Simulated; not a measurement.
# Ag2P: a trial structure relaxed, part 2 of 4

Where does Ag2P go from the start given, CaC2 type (I4/mmm, No. 139)?

DFT PBE, scalar-relativistic, plane waves, PAW. The steps go on from the part before.

### 3 Coarse relaxation

File input.yaml:

```yaml
crystal:
  lattice:
    - [-2.0833809131, 2.0833809131, 3.4169589269]
    - [2.0833809131, -2.0833809131, 3.4169589269]
    - [2.0833809131, 2.0833809131, -3.4169589269]
  atoms:
    - { symbol: Ag, position: [0.593, 0.593, 0.0] }
    - { symbol: Ag, position: [0.407, 0.407, 0.0] }
    - { symbol: P, position: [0.0, 0.0, 0.0] }
basis:
  ecutwfc: 420
kpoints:
  mp_grid: { grid: [6, 6, 6] }
hamiltonian:
  xc: pbe
scf:
  occupations: { method: gaussian, width: 0.1 }
  lower_state_search: "off"
output:
  forces: true
  stress: true
  eigenvalues: true
relax:
  adjacent_minimum: "off"
  f_tol: 0.04
  max_steps: 70
  cell: { stress_tol: 0.4 }
```

Launch:

```bash
$ dft run input.yaml --threads 1 --pin off --max-ram 2560MiB --backend cpu --events-out ev --progress --plain --runs-dir out
```

The program printed:

```text
Warning: RAYON_NUM_THREADS=1 ignored (pool sized by the plan → 1); use --threads N
Engine: dft, x86_64-unknown-linux-gnu
Pseudopotentials: kind: paw
Pseudopotential: Ag, paw, valence charge 19, recommended cutoff 420 eV (normal), Ag.paw
Pseudopotential: P, paw, valence charge 5, recommended cutoff 420 eV (normal), P.paw
Functional definition: PBE
  parameter kappa = 0.804
  parameter beta = 0.06672455060314922
  exchange = pbe_x(kappa = kappa, mu = beta*pi^2/3)
  correlation = pbe_c(beta = beta)
Crystal: 3 atoms, lattice volume = 59.325 Å³
Basis set: ecut = 420 eV, 1175 PW (Γ), exchange–correlation on 64×64×64 points (8 copies of the dense FFT grid, shifted against one another)
Bands: 26, of which v1, the nominal top of the filled ones, is band 22 counted from 1 (21 counted from 0)
Symmetry: 16 space group operations
Space group: I4/mmm (ITA 139), of the structure as read, at distance tolerance 3.9e-5 Å
k-points: 30 of 216
Non-local potential: Ag, projectors of the file, l = 0: 3, l = 1: 2, l = 2: 2, l = 3: 1
Non-local potential: P, projectors of the file, l = 0: 2, l = 1: 2, l = 2: 2
PAW form: soft (Blöchl's): semilocal exchange-correlation on the pseudo side does not see the compensation charge
PAW one-centre angular grid: Ag, 590 points (default); XC on 64 Gauss nodes
PAW one-centre angular grid: P, 110 points (default); XC on 64 Gauss nodes
Initial density: superposition of atomic densities (neutral atoms: chi_scale 0, normalization atom), corrected by the library's trained network
Initial wavefunctions: pseudopotential atomic-orbital guess
Functional: x = pbe(κ = 0.804, μ = 0.2195149727645171), c = pbe(β = 0.06672455060314922)
SCF iter   1: F=—  HF=-15858.069821 eV  |F-HF|=—  |Δ(HF+E_count)|=         —  Δρ=2.45e-1  dr2=3.91e1  ethr=1.77e-3  ⟨swp⟩=6.1  Hψ=3553  notcnv=0
preconditioner: auto → LDOS  [metal: Δε(μ)=0.030 eV  Ē_g=10.451 eV  σ=0.100 eV  W_gap=0.17  n_scr=14 (ndim 8)  ℏωp=25.1 eV  f_vac=0.076  D(μ)=3.90/eV (n_scr^D=34)  β→1.0]
SCF iter   2: F=—  HF=-15847.645354 eV  |F-HF|=—  |Δ(HF+E_count)|=    1.04e1  Δρ=1.07e-1  dr2=1.62e0  ethr=1.77e-3  ⟨swp⟩=4.0  Hψ=2453  notcnv=0
SCF iter   3: F=—  HF=-15848.185345 eV  |F-HF|=—  |Δ(HF+E_count)|=   5.40e-1  Δρ=4.84e-2  dr2=1.34e0  ethr=1.77e-3  ⟨swp⟩=3.0  Hψ=1897  notcnv=0  defer=5
SCF iter   4: F=—  HF=-15847.955539 eV  |F-HF|=—  |Δ(HF+E_count)|=   2.30e-1  Δρ=2.30e-2  dr2=1.72e-1  ethr=1.77e-3  ⟨swp⟩=2.4  Hψ=1369  notcnv=0  defer=5
SCF iter   5: F=—  HF=-15847.951592 eV  |F-HF|=—  |Δ(HF+E_count)|=   3.95e-3  Δρ=1.17e-2  dr2=2.16e-2  ethr=3.99e-4  ⟨swp⟩=2.2  Hψ=1218  notcnv=0  defer=4
SCF iter   6: F=—  HF=-15847.960949 eV  |F-HF|=—  |Δ(HF+E_count)|=   9.36e-3  Δρ=3.80e-3  dr2=3.35e-3  ethr=5.01e-5  ⟨swp⟩=2.7  Hψ=1384  notcnv=0  defer=4
SCF iter   7: F=—  HF=-15847.961359 eV  |F-HF|=—  |Δ(HF+E_count)|=   4.11e-4  Δρ=1.01e-3  dr2=1.50e-4  ethr=7.79e-6  ⟨swp⟩=2.1  Hψ=1308  notcnv=0  defer=4
SCF iter   8: F=—  HF=-15847.961613 eV  |F-HF|=—  |Δ(HF+E_count)|=   2.54e-4  Δρ=1.37e-4  dr2=9.13e-6  ethr=3.50e-7  ⟨swp⟩=2.0  Hψ=1384  notcnv=0  defer=4
SCF iter   9: F=—  HF=-15847.961591 eV  |F-HF|=—  |Δ(HF+E_count)|=   2.19e-5  Δρ=4.67e-5  dr2=1.44e-6  ethr=2.12e-8  ⟨swp⟩=2.0  Hψ=940  notcnv=0  defer=4
SCF iter  10: F=-15847.961591 eV  HF=-15847.961591 eV  |F-HF|=1.12e-8  |Δ(HF+E_count)|=   2.14e-7  Δρ=7.15e-6  dr2=2.61e-8  ethr=2.33e-10  ⟨swp⟩=6.1  Hψ=3871  notcnv=0
SCF 1 converged in 10 iterations: F = -15847.961591 eV  dr2 = 2.61e-8
relax step   1: F+E_penalty+E_count = -15847.96159089 eV  Δ(F+E_penalty+E_count) = +0.000e0 eV  max|allowed force component| = 4.306e2 eV/Å  Δτ_max = 0.0000 Å  P = +483.140 GPa  Ω = 59.325 Å³  (10 SCF iters, dr2 threshold 1.00e-7 eV, accepted)
Crystal: 3 atoms, lattice volume = 60.268 Å³
Initial density: handed on by an earlier stage of this run
Initial wavefunctions: those handed on with the density
SCF iter   1: F=—  HF=-15922.200812 eV  |F-HF|=—  |Δ(HF+E_count)|=         —  Δρ=9.59e-2  dr2=3.61e0  ethr=3.10e-3  ⟨swp⟩=5.8  Hψ=3524  notcnv=0
preconditioner: auto → Kerker (q_TF=auto, 2.579 Å⁻¹)  [metal: Δε(μ)=0.029 eV  Ē_g=9.952 eV  σ=0.100 eV  W_gap=0.16  n_scr=14 (ndim 8)  ℏωp=24.9 eV  f_vac=0.001  D(μ)=2.39/eV (n_scr^D=14)]
SCF iter   2: F=—  HF=-15921.844542 eV  |F-HF|=—  |Δ(HF+E_count)|=   3.56e-1  Δρ=4.83e-2  dr2=6.62e-1  ethr=3.10e-3  ⟨swp⟩=3.4  Hψ=1589  notcnv=0  defer=9
SCF iter   3: F=—  HF=-15921.868051 eV  |F-HF|=—  |Δ(HF+E_count)|=   2.35e-2  Δρ=8.73e-3  dr2=4.18e-2  ethr=1.54e-3  ⟨swp⟩=2.0  Hψ=1589  notcnv=0  defer=9
SCF iter   4: F=—  HF=-15921.866697 eV  |F-HF|=—  |Δ(HF+E_count)|=   1.35e-3  Δρ=3.19e-3  dr2=6.65e-3  ethr=9.72e-5  ⟨swp⟩=2.5  Hψ=1308  notcnv=0  defer=6
SCF iter   5: F=—  HF=-15921.866460 eV  |F-HF|=—  |Δ(HF+E_count)|=   2.37e-4  Δρ=1.20e-3  dr2=1.32e-3  ethr=1.55e-5  ⟨swp⟩=2.2  Hψ=1203  notcnv=0  defer=7
SCF iter   6: F=—  HF=-15921.866370 eV  |F-HF|=—  |Δ(HF+E_count)|=   9.02e-5  Δρ=2.52e-4  dr2=5.63e-5  ethr=3.06e-6  ⟨swp⟩=2.0  Hψ=1136  notcnv=0  defer=6
SCF iter   7: F=—  HF=-15921.866390 eV  |F-HF|=—  |Δ(HF+E_count)|=   2.00e-5  Δρ=1.04e-4  dr2=7.96e-6  ethr=1.31e-7  ⟨swp⟩=2.1  Hψ=1047  notcnv=0  defer=6
SCF iter   8: F=—  HF=-15921.866395 eV  |F-HF|=—  |Δ(HF+E_count)|=   5.46e-6  Δρ=2.62e-5  dr2=4.76e-7  ethr=1.85e-8  ⟨swp⟩=2.0  Hψ=1119  notcnv=0  defer=7
SCF iter   9: F=-15921.866396 eV  HF=-15921.866396 eV  |F-HF|=1.15e-8  |Δ(HF+E_count)|=   3.01e-7  Δρ=7.72e-6  dr2=3.87e-8  ethr=6.98e-10  ⟨swp⟩=8.0  Hψ=3426  notcnv=0
SCF 2 converged in 9 iterations: F = -15921.866396 eV  dr2 = 3.87e-8
relax step   2: F+E_penalty+E_count = -15921.86639553 eV  Δ(F+E_penalty+E_count) = -7.390e1 eV  max|allowed force component| = 5.764e1 eV/Å  Δτ_max = 0.1947 Å  P = +80.034 GPa  Ω = 60.268 Å³  energy of the carried Pulay correction = -1.244e-2 eV  (9 SCF iters, dr2 threshold 3.00e-7 eV, accepted)
Crystal: 3 atoms, lattice volume = 59.382 Å³
iter 1 solved again at ethr=5.88e-5 eV; its pass at ethr=3.10e-3 eV (dr2=2.53e-2 eV) is discarded
SCF iter   1: F=—  HF=-15925.889504 eV  |F-HF|=—  |Δ(HF+E_count)|=         —  Δρ=8.19e-3  dr2=2.47e-2  ethr=5.88e-5  ⟨swp⟩=2.0  Hψ=4097  notcnv=0
preconditioner: auto → Kerker (q_TF=auto, 2.585 Å⁻¹)  [metal: Δε(μ)=0.049 eV  Ē_g=9.021 eV  σ=0.100 eV  W_gap=0.27  n_scr=14 (ndim 8)  ℏωp=25.0 eV  f_vac=0.001  D(μ)=2.15/eV (n_scr^D=14)]
SCF iter   2: F=—  HF=-15925.886521 eV  |F-HF|=—  |Δ(HF+E_count)|=   2.98e-3  Δρ=4.51e-3  dr2=8.10e-3  ethr=5.74e-5  ⟨swp⟩=1.1  Hψ=786  notcnv=0
SCF iter   3: F=—  HF=-15925.885359 eV  |F-HF|=—  |Δ(HF+E_count)|=   1.16e-3  Δρ=4.91e-4  dr2=1.69e-4  ethr=1.88e-5  ⟨swp⟩=2.0  Hψ=1375  notcnv=0
SCF iter   4: F=—  HF=-15925.885320 eV  |F-HF|=—  |Δ(HF+E_count)|=   3.88e-5  Δρ=2.78e-4  dr2=6.05e-5  ethr=3.92e-7  ⟨swp⟩=2.6  Hψ=1374  notcnv=0
SCF iter   5: F=—  HF=-15925.885311 eV  |F-HF|=—  |Δ(HF+E_count)|=   9.17e-6  Δρ=9.52e-5  dr2=1.01e-5  ethr=1.41e-7  ⟨swp⟩=2.5  Hψ=1274  notcnv=0
SCF iter   6: F=—  HF=-15925.885311 eV  |F-HF|=—  |Δ(HF+E_count)|=   5.06e-7  Δρ=3.22e-5  dr2=5.09e-7  ethr=2.36e-8  ⟨swp⟩=2.3  Hψ=1177  notcnv=0
SCF iter   7: F=-15925.885311 eV  HF=-15925.885311 eV  |F-HF|=4.14e-8  |Δ(HF+E_count)|=   1.80e-7  Δρ=1.31e-5  dr2=1.10e-7  ethr=6.98e-10  ⟨swp⟩=5.9  Hψ=3205  notcnv=0
SCF 3 converged in 7 iterations: F = -15925.885311 eV  dr2 = 1.10e-7
relax step   3: F+E_penalty+E_count = -15925.88531096 eV  Δ(F+E_penalty+E_count) = -4.019e0 eV  max|allowed force component| = 4.170e1 eV/Å  Δτ_max = 0.0141 Å  P = +60.179 GPa  Ω = 59.382 Å³  energy of the carried Pulay correction = -7.616e-4 eV  (7 SCF iters, dr2 threshold 3.00e-7 eV, accepted)
[... from here on, the SCF cycles and remarks between the steps are left out ...]
relax step   4: F+E_penalty+E_count = -15931.72394984 eV  Δ(F+E_penalty+E_count) = -5.839e0 eV  max|allowed force component| = 1.843e1 eV/Å  Δτ_max = 0.0550 Å  P = +26.849 GPa  Ω = 58.802 Å³  energy of the carried Pulay correction = +6.985e-3 eV  (7 SCF iters, dr2 threshold 3.00e-7 eV, accepted)
relax step   5: F+E_penalty+E_count = -15934.19968228 eV  Δ(F+E_penalty+E_count) = -2.476e0 eV  max|allowed force component| = 8.593e0 eV/Å  Δτ_max = 0.0514 Å  P = +12.950 GPa  Ω = 56.070 Å³  energy of the carried Pulay correction = +4.449e-2 eV  (6 SCF iters, dr2 threshold 3.00e-7 eV, accepted)
relax step   6: F+E_penalty+E_count = -15935.30493901 eV  Δ(F+E_penalty+E_count) = -1.105e0 eV  max|allowed force component| = 3.997e0 eV/Å  Δτ_max = 0.0512 Å  P = +7.794 GPa  Ω = 52.822 Å³  energy of the carried Pulay correction = +9.149e-2 eV  (6 SCF iters, dr2 threshold 3.00e-7 eV, accepted)
relax step   7: F+E_penalty+E_count = -15935.66973798 eV  Δ(F+E_penalty+E_count) = -3.648e-1 eV  max|allowed force component| = 1.875e0 eV/Å  Δτ_max = 0.0343 Å  P = +1.055 GPa  Ω = 54.096 Å³  energy of the carried Pulay correction = +7.273e-2 eV  (6 SCF iters, dr2 threshold 3.00e-7 eV, accepted)
relax step   8: F+E_penalty+E_count = -15935.87775353 eV  Δ(F+E_penalty+E_count) = -2.080e-1 eV  max|allowed force component| = 6.880e-1 eV/Å  Δτ_max = 0.0781 Å  P = +1.978 GPa  Ω = 52.690 Å³  energy of the carried Pulay correction = +9.345e-2 eV  (6 SCF iters, dr2 threshold 3.00e-7 eV, accepted)
relax step   9: F+E_penalty+E_count = -15935.90887220 eV  Δ(F+E_penalty+E_count) = -3.112e-2 eV  max|allowed force component| = 2.228e-1 eV/Å  Δτ_max = 0.0283 Å  P = +1.256 GPa  Ω = 52.849 Å³  energy of the carried Pulay correction = +9.107e-2 eV  (5 SCF iters, dr2 threshold 3.00e-7 eV, accepted)
relax step  10: F+E_penalty+E_count = -15935.90614593 eV  Δ(F+E_penalty+E_count) = +2.726e-3 eV  max|allowed force component| = 3.919e-3 eV/Å  Δτ_max = 0.0136 Å  P = -0.076 GPa  Ω = 53.495 Å³  energy of the carried Pulay correction = +8.152e-2 eV  (5 SCF iters, dr2 threshold 3.00e-7 eV, accepted)
relax step  11: F+E_penalty+E_count = -15935.91758227 eV  Δ(F+E_penalty+E_count) = -1.144e-2 eV  max|allowed force component| = 9.128e-3 eV/Å  Δτ_max = 0.0000 Å  P = -1.930 GPa  Ω = 53.495 Å³  stress off target by 2.28e0 GPa  SCF on the basis re-selected at this cell (its energy is not comparable with the rows above)  (6 SCF iters)
relax step  12: F+E_penalty+E_count = -15935.92684460 eV  Δ(F+E_penalty+E_count) = -9.262e-3 eV  max|allowed force component| = 3.079e-3 eV/Å  Δτ_max = 0.0036 Å  P = -0.841 GPa  Ω = 52.706 Å³  energy of the carried Pulay correction = +2.490e-4 eV  (5 SCF iters, dr2 threshold 3.00e-7 eV, accepted)
relax step  13: F+E_penalty+E_count = -15935.93194364 eV  Δ(F+E_penalty+E_count) = -5.099e-3 eV  max|allowed force component| = 1.207e-2 eV/Å  Δτ_max = 0.0090 Å  P = +0.421 GPa  Ω = 51.813 Å³  energy of the carried Pulay correction = +5.063e-4 eV  (6 SCF iters, dr2 threshold 3.00e-7 eV, accepted)
relax step  14: F+E_penalty+E_count = -15935.93270835 eV  Δ(F+E_penalty+E_count) = -7.647e-4 eV  max|allowed force component| = 1.280e-3 eV/Å  Δτ_max = 0.0043 Å  P = +0.306 GPa  Ω = 51.829 Å³  energy of the carried Pulay correction = +4.946e-4 eV  (6 SCF iters, dr2 threshold 3.00e-7 eV, accepted)
relax step  15: F+E_penalty+E_count = -15935.93307255 eV  Δ(F+E_penalty+E_count) = -3.642e-4 eV  max|allowed force component| = 2.256e-4 eV/Å  Δτ_max = 0.0031 Å  P = +0.009 GPa  Ω = 51.949 Å³  energy of the carried Pulay correction = +4.510e-4 eV  (6 SCF iters, dr2 threshold 3.00e-7 eV, accepted)
iter 1 solved again at ethr=3.52e-8 eV; its pass at ethr=3.10e-3 eV (dr2=1.51e-5 eV) is discarded
SCF iter   1: F=—  HF=-15935.932560 eV  |F-HF|=—  |Δ(HF+E_count)|=         —  Δρ=1.04e-4  dr2=8.51e-7  ethr=3.52e-8  ⟨swp⟩=4.1  Hψ=5352  notcnv=0
preconditioner: auto → none  [insulator: Δε(μ)=0.135 eV  Ē_g=8.957 eV  σ=0.100 eV  W_gap=0.57  n_scr=14 (ndim 8)  ℏωp=26.8 eV  f_vac=0.000  D(μ)=1.53/eV (n_scr^D=10)  ε∞_Penn≈9.9]
SCF iter   2: F=—  HF=-15935.932571 eV  |F-HF|=—  |Δ(HF+E_count)|=   1.12e-5  Δρ=4.78e-5  dr2=1.76e-7  ethr=1.98e-9  ⟨swp⟩=3.0  Hψ=1640  notcnv=0
SCF iter   3: F=—  HF=-15935.932572 eV  |F-HF|=—  |Δ(HF+E_count)|=   6.30e-7  Δρ=1.10e-5  dr2=1.55e-8  ethr=4.09e-10  ⟨swp⟩=2.0  Hψ=1144  notcnv=0
iter 4 did not close the SCF: its close was put off for the readings that it lacked (scf_convergence_deferred on its scf_iter line)
SCF iter   4: F=-15935.932572 eV  HF=-15935.932572 eV  |F-HF|=1.45e-9  |Δ(HF+E_count)|=   3.08e-8  Δρ=1.98e-6  dr2=4.09e-10  ethr=3.60e-11  ⟨swp⟩=2.1  Hψ=1312  notcnv=0
iter 5 did not close the SCF: its close was put off for the readings that it lacked (scf_convergence_deferred on its scf_iter line)
SCF iter   5: F=-15935.932572 eV  HF=-15935.932572 eV  |F-HF|=8.73e-11  |Δ(HF+E_count)|=   1.57e-9  Δρ=4.12e-7  dr2=1.32e-10  ethr=1.00e-12  ⟨swp⟩=2.0  Hψ=1194  notcnv=0
SCF iter   6: F=-15935.932572 eV  HF=-15935.932572 eV  |F-HF|=5.46e-12  |Δ(HF+E_count)|=  2.36e-11  Δρ=7.59e-8  dr2=1.31e-12  ethr=1.00e-12  ⟨swp⟩=3.6  Hψ=3004  notcnv=0
SCF 16 converged in 6 iterations: F = -15935.932572 eV  dr2 = 1.31e-12
relax step  16: F+E_penalty+E_count = -15935.93257182 eV  Δ(F+E_penalty+E_count) = +5.007e-4 eV  max|allowed force component| = 3.116e-4 eV/Å  Δτ_max = 0.0000 Å  P = +0.016 GPa  Ω = 51.949 Å³  stress off target by 4.03e-2 GPa  SCF on the basis re-selected at this cell (its energy is not comparable with the rows above)  (6 SCF iters)
basis re-selected at this cell: Δ(F+E_penalty+E_count) = +5.007e-4 eV, ΔP = +0.007 GPa vs the last step (what re-selecting the basis moved, of the pressure what is left beyond the Pulay correction that the steps carried, after the strain that the cell walked since its last selection, with what the two solves' SCF thresholds leave and, on support functions, any second-order correction that the steps lacked; it is no measure of the basis error at this ecutwfc). This SCF's stress stands 4.03e-2 GPa from its target on what of the cell is left free (relax.cell.stress_tol is 4.00e-1 GPa) and its largest allowed force component is 3.12e-4 eV/Å (relax.f_tol is 4.00e-2 eV/Å): within both
SCF converged after 6 iterations
Free energy (F): -15935.932572 eV
Harris-Foulkes:  -15935.932572 eV  (|F-HF|=5.46e-12)
Internal energy: -15935.924944 eV  (E = F + TS)
E sigma→0 (E₀):  -15935.928758 eV
Entropy (-TS):   -0.007627 eV (-2.542 meV/atom)
Fermi energy:    14.203710 eV
--- Per-component energies (eV) ---
  E_band       = -549.322800
  E_kinetic    = 1121.294045
  E_local      = -5421.344253  (includes V_loc(G=0)·N_el)
  E_nonlocal   = 194.484819
  E_hartree    = 2457.630424
  E_xc         = -429.683595
  E_vxc        = -528.644630  (∫ρ·V_xc dr)
  E_paw        = -8373.401803  (= ΣΔE_a)
  E_vpaw       = -830.374253  (= ΣTr[D̂ρ^β])
  E_aug_tail   = 0.000626  (compensation charges beyond the density's cutoff)
  E_ewald      = -5484.905207
  E_smearing   = -0.007627  (= −TS)
  E_closure    = 0.000000  (closes the sum)
  Σ components = -15935.932572   (vs F -15935.932572, Δ=0.00e0)
--- Forces (eV/Å), atoms counted from 1 ---
  atom   1  Ag     0.00000000    -0.00000000    -0.00031165
  atom   2  Ag    -0.00000000     0.00000000     0.00031165
  atom   3  P     -0.00000000     0.00000000     0.00000000
  max |Σ_I F_I| component: 8.67e-19 eV/Å
--- Stress (GPa, compression-positive) ---
        0.003339       0.000000       0.000000
        0.000000       0.003339      -0.000000
        0.000000       0.000000       0.040341
  P = ⅓ Tr σ = 0.0157 GPa (0.157 kbar)
--- Band table (eV; the first three rows and the last of 30) ---
  k-point 0: bands = ["-77.8587", "-77.8397", "-41.4225", "-41.3398", "-41.3398", "-41.3152", "-41.2844", "-41.2844", "2.4790", "8.1927", "8.7201", "9.2227", "9.2610", "9.2965", "9.2965", "9.8256", "9.8256", "9.9883", "10.7960", "12.8642", "14.4701", "15.3202", "15.3202", "17.8636", "20.4417", "20.4417"]
  k-point 1: bands = ["-77.8570", "-77.8413", "-41.4213", "-41.3433", "-41.3402", "-41.3023", "-41.3005", "-41.2838", "2.9417", "8.4704", "8.5055", "8.8437", "8.9102", "9.2925", "9.5887", "9.7467", "9.8655", "10.2598", "10.8747", "12.6115", "14.2771", "14.6391", "14.7601", "18.9280", "19.1049", "20.0424"]
  k-point 2: bands = ["-77.8535", "-77.8443", "-41.4149", "-41.3501", "-41.3368", "-41.3345", "-41.2830", "-41.2826", "3.8943", "8.3335", "8.6479", "8.8642", "9.1995", "9.2650", "9.3971", "9.4783", "10.1039", "10.3731", "10.8908", "11.0145", "14.0362", "14.3400", "16.6544", "17.1466", "17.3803", "19.2039"]
  k-point 29: bands = ["-77.8528", "-77.8457", "-41.3916", "-41.3467", "-41.3467", "-41.3464", "-41.2775", "-41.2775", "3.1624", "7.4487", "8.4584", "8.5905", "9.1839", "9.1839", "9.3542", "10.2850", "10.4728", "10.4728", "10.6392", "10.8291", "13.6950", "13.6950", "17.1539", "19.1678", "20.9054", "24.5278"]
--- Relaxed structure (14 steps of the walk, 14 accepted, 2 SCFs on fresh bases) ---
  F+E_penalty+E_count = -15935.93257182 eV   max|allowed force component| = 3.116e-4 eV/Å   (the final SCF, on the basis selected at the relaxed cell)
  cell:  # Å, volume = 51.9489 Å³
    - [-1.7732041953992357, 1.7732041953992357, 4.13046151270948]
    - [1.7732041953992357, -1.7732041953992357, 4.13046151270948]
    - [1.7732041953992357, 1.7732041953992357, -4.13046151270948]
  atoms:
    - { symbol: Ag, position: [0.6662716414234958, 0.6662716414234958, 4.585585377760093e-34] }
    - { symbol: Ag, position: [0.33372835857650385, 0.33372835857650385, 1.6149321126029537e-34] }
    - { symbol: P, position: [-3.130696524027425e-18, -3.130696524027425e-18, 1.6053312699227165e-34] }
```

Wall time 53 s (1 thread of Intel Xeon Platinum 8259CL at 2.50GHz (Skylake/Cascade Lake), shared host); peak memory 0.43 GiB.

Relaxation path:

```
step  energy from step 1 (eV/cell)  largest force component (eV/Å)  pressure (GPa)  volume (Å³)
   1                        0.0000                        430.5995          483.14        59.32
   2                      -73.9048                         57.6375           80.03        60.27
   3                      -77.9237                         41.6978           60.18        59.38
   4                      -83.7624                         18.4276           26.85        58.80
   5                      -86.2381                          8.5927           12.95        56.07
   6                      -87.3433                          3.9966            7.79        52.82
   7                      -87.7081                          1.8750            1.05        54.10
   8                      -87.9162                          0.6880            1.98        52.69
   9                      -87.9473                          0.2228            1.26        52.85
  10                      -87.9446                          0.0039           -0.08        53.50
  11                      -87.9560                          0.0091           -1.93        53.50
  12                      -87.9653                          0.0031           -0.84        52.71
  13                      -87.9704                          0.0121            0.42        51.81
  14                      -87.9711                          0.0013            0.31        51.83
  15                      -87.9715                          0.0002            0.01        51.95
  16                      -87.9710                          0.0003            0.02        51.95
```

Step 1 is the start. Steps 11, 16 each repeat the geometry before them on a plane-wave basis chosen anew, so the energy can jump there without any move. The walk judges its steps with a correction for the finite basis (Pulay term) that this column leaves out, so accepted steps can climb here and lower ones be refused.

Lengths and angles in the start's conventional setting:

|  | before | after | change |
| --- | --- | --- | --- |
| a (Å) | 4.167 | 3.546 | -14.9 % |
| b (Å) | 4.167 | 3.546 | -14.9 % |
| c (Å) | 6.834 | 8.261 | +20.9 % |
| volume (Å³/atom) | 19.77 | 17.32 | -12.4 % |
| shortest distance (Å) | 1.271 | 2.747 | +116.1 % |
| space group (0.01 Å) | I4/mmm | I4/mmm | same |

Forces and stress were held to the start's 16 operations: a distortion of lower symmetry was not tested.

(Continued in part 3 of 4.)
